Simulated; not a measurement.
**Ba (diamond type): how the settings move a single-point run**

Aim: see which settings change the result for Ba (diamond type), by how much, and at what cost.

Computed with an electronic-structure code (reference: DFT, PBEsol, PAW with the program's default frozen-core files, scalar-relativistic, unless a step's input says otherwise).

### Step 1. The structure to begin with

It takes space group Fd-3m (No. 227, cubic). Conventional cell: a = 7.100 Å, b = 7.100 Å, c = 7.100 Å, α = 90.00°, β = 90.00°, γ = 90.00°. Ba (site symmetry -43m) has 4 Ba at 3.07 Å in its first shell of neighbours.

As a file:

```cif
data_structure
_symmetry_space_group_name_H-M 'Fd-3m:1'
_symmetry_Int_Tables_number 227
_cell_length_a 7.1002
_cell_length_b 7.1002
_cell_length_c 7.1002
_cell_angle_alpha 90.000
_cell_angle_beta 90.000
_cell_angle_gamma 90.000
_cell_volume 357.95
loop_
_atom_site_label
_atom_site_type_symbol
_atom_site_symmetry_multiplicity
_atom_site_Wyckoff_symbol
_atom_site_fract_x
_atom_site_fract_y
_atom_site_fract_z
_atom_site_occupancy
Ba1 Ba 8 b 0.00000 0.50000 0.00000 1
```

### Step 2. Reference

input.yaml

```yaml
crystal:
  lattice:
    - [0.0, 3.5501148489, 3.5501148489]
    - [3.5501148489, 0.0, 3.5501148489]
    - [3.5501148489, 3.5501148489, 0.0]
  atoms:
    - { symbol: Ba, position: [-0.125, -0.125, -0.125] }
    - { symbol: Ba, position: [0.125, 0.125, 0.125] }
kpoints:
  mp_grid: { grid: [9, 9, 9] }
  band_path:
    path:
      - [0.0, 0.0, 0.0]
      - [0.5, 0.0, 0.5]
      - [0.625, 0.25, 0.625]
      - [0.375, 0.375, 0.75]
      - [0.0, 0.0, 0.0]
      - [0.5, 0.5, 0.5]
      - [0.5, 0.25, 0.75]
      - [0.5, 0.0, 0.5]
    npoints: 8
scf:
  occupations: { method: fermi_dirac, width: 0.05 }
hamiltonian:
  xc: pbesol
  pseudopotentials: { kind: paw }
output:
  forces: true
  stress: true
  eigenvalues: true
  populations: true
  dos: { projected: true, de: 0.2, e_range: [-14, 8] }
```

The run is started by

```console
$ dft run input.yaml --threads 1 --pin off --max-ram 2048MiB --backend cpu --events-out ev --progress --plain --runs-dir out
```

Excerpt of the output:

```text
[...]
Basis set: ecut = 420 eV, 1807 PW (Γ), exchange–correlation on 72×72×72 points (8 copies of the dense FFT grid, shifted against one another)
[...]
k-points: 35 of 729
[...]
SCF iter   1: F=—  HF=-11723.408505 eV  |F-HF|=—  |Δ(HF+E_count)|=         —  Δρ=4.54e-3  dr2=1.46e-2  ethr=1.77e-3  ⟨swp⟩=9.1  Hψ=3758  notcnv=0
preconditioner: auto → Kerker (q_TF=auto, 2.125 Å⁻¹)  [metal: Δε(μ)=0.013 eV  Ē_g=12.095 eV  σ=0.050 eV  W_gap=0.07  n_scr=14 (ndim 8)  ℏωp=15.7 eV  f_vac=0.000  D(μ)=1.75/eV (n_scr^D=14)]
SCF iter   2: F=—  HF=-11723.408668 eV  |F-HF|=—  |Δ(HF+E_count)|=   1.63e-4  Δρ=2.83e-3  dr2=5.94e-3  ethr=7.31e-5  ⟨swp⟩=1.1  Hψ=776  notcnv=0
[...]
SCF iter   5: F=—  HF=-11723.409362 eV  |F-HF|=—  |Δ(HF+E_count)|=   3.04e-6  Δρ=3.04e-5  dr2=9.70e-7  ethr=5.25e-8  ⟨swp⟩=1.9  Hψ=544  notcnv=0
SCF iter   6: F=-11723.409361 eV  HF=-11723.409361 eV  |F-HF|=1.62e-8  |Δ(HF+E_count)|=   1.60e-7  Δρ=5.50e-6  dr2=4.03e-8  ethr=5.00e-10  ⟨swp⟩=6.7  Hψ=2928  notcnv=0
[...]
SCF converged after 6 iterations
Free energy (F): -11723.409361 eV
[...]
E sigma→0 (E₀):  -11723.402243 eV
[...]
Fermi energy:    8.212873 eV
[...]
  P = ⅓ Tr σ = 2.7887 GPa (27.887 kbar)
[...]
```

Run time: 5.6 s. Hardware: 1 thread of Arm Neoverse V1, shared host; peak memory 0.35 GiB.

### Step 3. Changing settings: occupations.method tetrahedron, width left out

Edit input.yaml of step 2 so:

```diff
@@ -22,3 +22,3 @@
 scf:
-  occupations: { method: fermi_dirac, width: 0.05 }
+  occupations: { method: tetrahedron }
 hamiltonian:
@@ -31,2 +31 @@
   populations: true
-  dos: { projected: true, de: 0.2, e_range: [-14, 8] }
```

The run is started by

```console
$ dft run input.yaml --threads 1 --pin off --max-ram 2048MiB --backend cpu --events-out ev --progress --plain --runs-dir out
```

Log, shortened:

```text
Warning: output.forces, output.stress, relax.cell or npt_langevin: where a Kohn–Sham band that disperses or a degenerate level is filled in part under the method tetrahedron, the forces or the stress that this run publishes need not agree with its energy (scf.occupations.method in the [...]
Pseudopotentials: kind: paw
Pseudopotential: Ba, paw, valence charge 10, recommended cutoff 420 eV (normal)
Functional definition: PBEsol
[...]
Crystal: 2 atoms, lattice volume = 89.486 Å³
Basis set: ecut = 420 eV, 1807 PW (Γ), exchange–correlation on 72×72×72 points (8 copies of the dense FFT grid, shifted against one another)
Bands: 14, of which v1, the nominal top of the filled ones, is band 10 counted from 1 (9 counted from 0)
Symmetry: 48 space group operations
Space group: Fd-3m (ITA 227), of the structure as read, at distance tolerance 4.5e-5 Å
k-points: 35 of 729
[...]
SCF iter   1: F=—  HF=-11723.402357 eV  |F-HF|=—  |Δ(HF+E_count)|=         —  Δρ=4.54e-3  dr2=1.46e-2  ethr=1.77e-3  ⟨swp⟩=9.6  Hψ=3892  notcnv=0
[...]
SCF iter   6: F=-11723.403310 eV  HF=-11723.403310 eV  |F-HF|=2.20e-8  |Δ(HF+E_count)|=   4.48e-7  Δρ=5.98e-6  dr2=5.00e-8  ethr=5.00e-10  ⟨swp⟩=5.0  Hψ=2051  notcnv=0
[...]
NSCF: frozen V_eff on 57 k-points
SCF converged after 6 iterations
Stability not checked: this state was not tested for a lower state beside it, because cold or Methfessel-Paxton smearing, or corrected tetrahedra, fill the levels in a way that the test cannot read (fill_not_monotonic; see scf.lower_state_search)
Free energy (F): -11723.403310 eV
[...]
E sigma→0 (E₀):  -11723.403310 eV
Entropy (-TS):   -0.000513 eV (-0.257 meV/atom)
Fermi energy:    8.265017 eV
[...]
--- Forces (eV/Å), atoms counted from 1 ---
  atom   1  Ba     0.00000000    -0.00000000     0.00000000
  atom   2  Ba     0.00000000     0.00000000    -0.00000000
[...]
--- Stress (GPa, compression-positive) ---
        2.779739      -0.000000       0.000000
       -0.000000       2.779739      -0.000000
       -0.000000      -0.000000       2.779739
  P = ⅓ Tr σ = 2.7797 GPa (27.797 kbar)
--- Band table (eV; the first three rows and the last of 35) ---
  k-point 0: bands = ["-21.0874", "-19.6829", "-6.6815", "-6.6815", "-6.6815", "-4.8413", "-4.8413", "-4.8413", "6.3032", "8.3750", "8.3750", "9.9955", "9.9955", "9.9955"]
[...]
--- Löwdin populations: 2 sites ---
  site symbol       q [e]
     0     Ba      8.5155
     1     Ba      8.5155
  spilling = 0.148449 (of n_electrons = 20.000000)
```

It took 5.1 s on 1 thread of Arm Neoverse V1, shared host; peak memory 0.34 GiB.

Changing the smearing moves the energy by -0.5 meV/atom (σ→0 values).

### Step 4. Variant: ecutwfc 36.7 Ry

Edit input.yaml of step 2 so:

```diff
@@ -31,2 +31,7 @@
   populations: true
-  dos: { projected: true, de: 0.2, e_range: [-14, 8] }
+  write_density: true
+  write_potential: true
+  elf: true
+  volumetric_format: npy
+basis:
+  ecutwfc: "36.7 Ry"
```

The run is started by

```console
$ dft run input.yaml --threads 1 --pin off --max-ram 2048MiB --backend cpu --events-out ev --progress --plain --runs-dir out
```

Log, shortened:

```text
[...]
Pseudopotentials: kind: paw
Pseudopotential: Ba, paw, valence charge 10, recommended cutoff 420 eV (normal)
Functional definition: PBEsol
[...]
Crystal: 2 atoms, lattice volume = 89.486 Å³
Basis set: ecut = 499.3289376138798 eV, 2229 PW (Γ), exchange–correlation on 80×80×80 points (8 copies of the dense FFT grid, shifted against one another)
Bands: 14, of which v1, the nominal top of the filled ones, is band 10 counted from 1 (9 counted from 0)
Symmetry: 48 space group operations
Space group: Fd-3m (ITA 227), of the structure as read, at distance tolerance 4.5e-5 Å
k-points: 35 of 729
[...]
SCF iter   1: F=—  HF=-11723.409037 eV  |F-HF|=—  |Δ(HF+E_count)|=         —  Δρ=4.53e-3  dr2=1.46e-2  ethr=1.77e-3  ⟨swp⟩=8.9  Hψ=3743  notcnv=0
[...]
SCF iter   6: F=-11723.409567 eV  HF=-11723.409567 eV  |F-HF|=2.96e-8  |Δ(HF+E_count)|=   2.37e-7  Δρ=5.47e-6  dr2=5.77e-8  ethr=5.00e-10  ⟨swp⟩=8.2  Hψ=4090  notcnv=0
[...]
NSCF: frozen V_eff on 57 k-points
SCF converged after 6 iterations
Free energy (F): -11723.409567 eV
[...]
E sigma→0 (E₀):  -11723.402448 eV
Entropy (-TS):   -0.014238 eV (-7.119 meV/atom)
Fermi energy:    8.212890 eV
[...]
--- Forces (eV/Å), atoms counted from 1 ---
  atom   1  Ba     0.00000000    -0.00000000    -0.00000000
  atom   2  Ba     0.00000000     0.00000000    -0.00000000
[...]
--- Stress (GPa, compression-positive) ---
        2.787635      -0.000000      -0.000000
       -0.000000       2.787635      -0.000000
       -0.000000       0.000000       2.787635
  P = ⅓ Tr σ = 2.7876 GPa (27.876 kbar)
--- Band table (eV; the first three rows and the last of 35) ---
  k-point 0: bands = ["-21.0881", "-19.6837", "-6.6823", "-6.6823", "-6.6823", "-4.8420", "-4.8420", "-4.8420", "6.3033", "8.3745", "8.3745", "9.9952", "9.9952", "9.9952"]
[...]
--- Löwdin populations: 2 sites ---
  site symbol       q [e]
     0     Ba      8.5155
     1     Ba      8.5155
  spilling = 0.148447 (of n_electrons = 20.000000)
```

Wall time 7.3 s (1 thread of Arm Neoverse V1, shared host); peak memory 0.37 GiB.

Changing the cutoff leaves the energy as it was (-0.1 meV/atom).

### Step 5. Side by side

```tsv
run	ending	energy change	pressure (GPa)	gap (eV)	force (eV/Å)	cycles	time
reference	converged	0	2.8	0.00	0.00	6	5.6 s
1: occupations.method tetrahedron, width left out	converged	-0.5 meV/atom (σ→0)	2.8	0.00	0.00	6	5.1 s
2: ecutwfc 36.7 Ry	converged	-0.1 meV/atom	2.8	0.00	0.00	6	7.3 s
```

Times don't compare one to one where runs were asked for different outputs or read a saved state (see the inputs); cycles may leave out searches for a lower state.

Residual by cycle in the longest SCF loop of each run; runs are numbered as in the table. The quantity is the density residual dr2, in eV.

```tsv
cycle	reference	run 1	run 2
1	0.0146	0.0146	0.0146
2	0.00594	0.00596	0.00596
3	8.8e-5	8.3e-5	9.7e-5
4	1.0e-5	9.9e-6	1.5e-5
5	9.7e-7	9.1e-7	1.2e-6
6	4.0e-8	5.0e-8	5.8e-8
```

The table holds what each change does; none stands out.
